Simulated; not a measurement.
**Cs6BeGe2: from a guess to a relaxed structure**

The task: take a trial cell of Cs6BeGe2 to zero force and stress.

Computed with an electronic-structure code (DFT PBE, scalar-relativistic, plane waves, PAW, unless a step's input says otherwise).

### 1 The system as given

It takes space group Fm-3m (No. 225, cubic). Conventional cell: a = 11.783 Å, b = 11.783 Å, c = 11.783 Å, α = 90.00°, β = 90.00°, γ = 90.00°. Cs (site symmetry mmm) is surrounded by 2 Ge at 2.95 Å. Be (site symmetry m-3m) has 12 Cs at 4.17 Å in its first shell of neighbours. Ge (site symmetry -43m) is surrounded by 6 Cs at 2.95 Å.

Structure file:

```
CELL_PARAMETERS angstrom
0.00000 5.89167 5.89167
5.89167 0.00000 5.89167
5.89167 5.89167 0.00000
ATOMIC_POSITIONS crystal
Cs 0.50000 0.00000 0.00000
Cs 0.00000 0.50000 0.50000
Cs 0.00000 0.50000 0.00000
Cs 0.50000 0.00000 0.50000
Cs 0.00000 0.00000 0.50000
Cs 0.50000 0.50000 0.00000
Be 0.50000 0.50000 0.50000
Ge 0.25000 0.25000 0.25000
Ge 0.75000 0.75000 0.75000
```

Recipe of the guess: random cell by space group and Wyckoff sites (Fm-3m, No. 225). Lengths come from tabulated atomic sizes and are only a guess.

### 2 Probe: one point on a coarse mesh

input.yaml

```yaml
crystal:
  lattice:
    - [0.0, 5.89166637, 5.89166637]
    - [5.89166637, 0.0, 5.89166637]
    - [5.89166637, 5.89166637, 0.0]
  atoms:
    - { symbol: Cs, position: [0.5, 0.0, 0.0] }
    - { symbol: Cs, position: [0.0, 0.5, 0.5] }
    - { symbol: Cs, position: [0.0, 0.5, 0.0] }
    - { symbol: Cs, position: [0.5, 0.0, 0.5] }
    - { symbol: Cs, position: [0.0, 0.0, 0.5] }
    - { symbol: Cs, position: [0.5, 0.5, 0.0] }
    - { symbol: Be, position: [0.5, 0.5, 0.5] }
    - { symbol: Ge, position: [0.25, 0.25, 0.25] }
    - { symbol: Ge, position: [0.75, 0.75, 0.75] }
basis:
  ecutwfc: 420
kpoints:
  mp_grid: { grid: [4, 4, 4] }
hamiltonian:
  xc: pbe
scf:
  occupations: { method: gaussian, width: 0.1 }
  lower_state_search: "off"
output:
  forces: true
  stress: true
  eigenvalues: true
```

The run is started by

```sh
dft run input.yaml --threads 1 --pin off --max-ram 2560MiB --backend cpu --events-out ev --progress --plain --runs-dir out
```

What it wrote, shortened:

```text
Warning: RAYON_NUM_THREADS=1 ignored (pool sized by the plan → 1); use --threads N
[...]
Pseudopotentials: kind: paw
Pseudopotential: Cs, paw, valence charge 9, recommended cutoff 420 eV (normal), Cs.paw
Pseudopotential: Be, paw, valence charge 2, recommended cutoff 420 eV (normal), Be.paw
Pseudopotential: Ge, paw, valence charge 14, recommended cutoff 420 eV (normal), Ge.paw
Functional definition: PBE
[...]
Crystal: 9 atoms, lattice volume = 409.020 Å³
Basis set: ecut = 420 eV, 7943 PW (Γ), exchange–correlation on 120×120×120 points (8 copies of the dense FFT grid, shifted against one another)
Bands: 51, of which v1, the nominal top of the filled ones, is band 42 counted from 1 (41 counted from 0)
[...]
Entropy (-TS):   -0.047965 eV (-5.329 meV/atom)
Fermi energy:    6.045296 eV
[...]
--- Forces (eV/Å), atoms counted from 1 ---
  atom   1  Cs     0.00000000     0.00000000     0.00000000
  atom   2  Cs     0.00000000    -0.00000000     0.00000000
  atom   3  Cs     0.00000000    -0.00000000     0.00000000
  atom   4  Cs    -0.00000000    -0.00000000    -0.00000000
  atom   5  Cs     0.00000000     0.00000000     0.00000000
  atom   6  Cs     0.00000000    -0.00000000    -0.00000000
  atom   7  Be    -0.00000000     0.00000000    -0.00000000
  atom   8  Ge     0.00000000    -0.00000000    -0.00000000
[...]
--- Stress (GPa, compression-positive) ---
        7.978595      -0.000000       0.000000
       -0.000000       7.978595      -0.000000
       -0.000000      -0.000000       7.978595
  P = ⅓ Tr σ = 7.9786 GPa (79.786 kbar)
--- Band table (eV; the first three rows and the last of 8) ---
[...]
```

Wall time 12 s (1 thread of AMD EPYC 7B13 (Zen 3), shared host); peak memory 0.73 GiB.

From the probe: pressure 8.0 GPa, largest force 0.00 eV/Å, gap on this mesh none (metal). A guess like this is first relaxed loosely on the coarse mesh.

[end of part 1 of 3]
